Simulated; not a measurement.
# NbIr: the cost of one run

Program: an electronic-structure code. Level of theory: DFT PBE, scalar-relativistic, plane waves, PAW. These are calculated values, not measurements.

## 1. The starting structure

Symmetry: P-6m2, No. 187, hexagonal system. Conventional cell: a = 3.116 Å, b = 3.116 Å, c = 3.108 Å, α = 90.00°, β = 90.00°, γ = 120.00°. Around Nb (site symmetry -6m2) lie 6 Ir at 2.38 Å. Ir (site symmetry -6m2) is surrounded by 6 Nb at 2.38 Å.

Coordinates:

```cif
data_structure
_symmetry_space_group_name_H-M 'P 1'
_symmetry_Int_Tables_number 1
_cell_length_a 3.1155
_cell_length_b 3.1155
_cell_length_c 3.1078
_cell_angle_alpha 90.000
_cell_angle_beta 90.000
_cell_angle_gamma 120.000
_cell_volume 26.12
loop_
_atom_site_label
_atom_site_type_symbol
_atom_site_fract_x
_atom_site_fract_y
_atom_site_fract_z
_atom_site_occupancy
Nb1 Nb 0.66667 0.33333 0.00000 1
Ir1 Ir 0.00000 0.00000 0.50000 1
```

The cell is invented: species swapped into a database cell of TaP (P-6m2, No. 187), with Nb on the Ta sites and Ir on the P sites. Lengths come from tabulated atomic sizes and are only a guess.

## 2. The guess as it stands, on a coarse mesh

Input file input.yaml:

```yaml
crystal:
  lattice:
    - [3.1155411, 0.0, 0.0]
    - [-1.55777055, 2.69813774, 0.0]
    - [0.0, 0.0, 3.10776117]
  atoms:
    - { symbol: Nb, position: [0.66666667, 0.33333333, 0.0] }
    - { symbol: Ir, position: [0.0, 0.0, 0.5] }
basis:
  ecutwfc: 420
kpoints:
  mp_grid: { grid: [6, 6, 6] }
hamiltonian:
  xc: pbe
scf:
  occupations: { method: gaussian, width: 0.1 }
  lower_state_search: "off"
output:
  forces: true
  stress: true
  eigenvalues: true
```

On the command line:

```sh
dft run input.yaml --threads 1 --pin off --max-ram 2560MiB --backend cpu --events-out ev --progress --plain --runs-dir out
```

**Question.** How long does this run take on 1 thread of Arm Neoverse V1, shared host, and how much memory does it need?

About 1.7 s, with a peak of 0.29 GiB.
